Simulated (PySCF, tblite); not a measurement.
# C₆H₃ClNO radical: geometry, infrared bands and EPR parameters

Aim: predict the infrared bands and EPR parameters of C₆H₃ClNO radical (`[CH2]C#Cc1cc(Cl)on1`).

Programs: tblite 0.8.0 and PySCF 2.14.0, with density-fitted response routines of our own. Each step states its level of theory. These are calculated values for one molecule in the gas phase, unless marked as measured. Atoms are numbered from 0 throughout.

## (1) The molecule as given

12 atoms, charge 0, multiplicity 2; geometry from: force field or distance geometry start.

Bonds of the start (Å): C0–C1 1.49, C1–C2 1.20, C2–C3 1.45, C3–C4 1.38, C4–C5 1.41, C5–Cl6 1.76, C5–O7 1.30, O7–N8 1.32, N8–C3 1.36, C0–H9 1.09, C0–H10 1.10, C4–H11 1.07.

## (2) Relaxing the molecule with GFN2-xTB

The job: settings as JSON, then the geometry in Å.

```
{"job": {"kind": "relax", "xc": "GFN2-xTB", "basis": "xTB"}, "charge": 0, "multiplicity": 2}
C      3.503400    -0.096900     0.497800
C      2.032800    -0.150000     0.256400
C      0.848800    -0.206200     0.098600
C     -0.586100    -0.244400    -0.111500
C     -1.489500     0.518900     0.604200
C     -2.739800     0.144900     0.079800
Cl    -4.298000     0.791800     0.577100
O     -2.558800    -0.765700    -0.836400
N     -1.276500    -1.035400    -0.975400
H      3.914700    -1.025400     0.105200
H      3.930400     0.823200     0.075900
H     -1.280100     1.244300     1.366900
```

On the command line:

```sh
$ OMP_NUM_THREADS=1 python probes_run.py task.json out
```

This one command runs all jobs of the session in turn.

**Question.** This job is followed by: GFN2-xTB harmonic vibrations, gas phase; UKS B3LYP, pcH-1 on C Cl H N O, non-relativistic, mean-field spin-orbit, GIAO. Predict these results of the whole session: strongest single infrared mode (GFN2-xTB); zero-point energy (GFN2-xTB); g(iso) (B3LYP); ⟨S²⟩; largest a(iso) (averaged by class); surface potential, least and greatest.

The runs gave:

| quantity | value |
| --- | --- |
| strongest single infrared mode (GFN2-xTB) | 1053 cm⁻¹, 139 km/mol |
| zero-point energy (GFN2-xTB) | 43.9 kcal/mol |
| g(iso) (B3LYP) | 2.00307 |
| ⟨S²⟩ | 0.780 (exact 0.75) |
| largest a(iso) (averaged by class) | 13C on C1, -61.3 MHz |
| surface potential, least and greatest | -1.55 V and 1.44 V |

In words: Relaxing lowered the energy by 1.098 eV in 52 steps; the close pair that moved most is C0–C1, from 1.491 to 1.336 Å. All 30 modes are real, so the xTB geometry is a minimum. The strongest single mode, at 1053 cm⁻¹, moves mainly N8 and O7. GFN2-xTB is a fitted tight-binding method: band positions and strengths are rough. Its intensities can rank the bands wrongly. The largest spin populations lie on C0 (0.68 e), C2 (0.50 e). The isotropic g lies 0.8 ppt above the free-electron value.

Wall-clock with 12 atoms in the input: PySCF, 77 s, on one thread of Arm Neoverse V2. The hosts were shared with other jobs, which can slow a run.
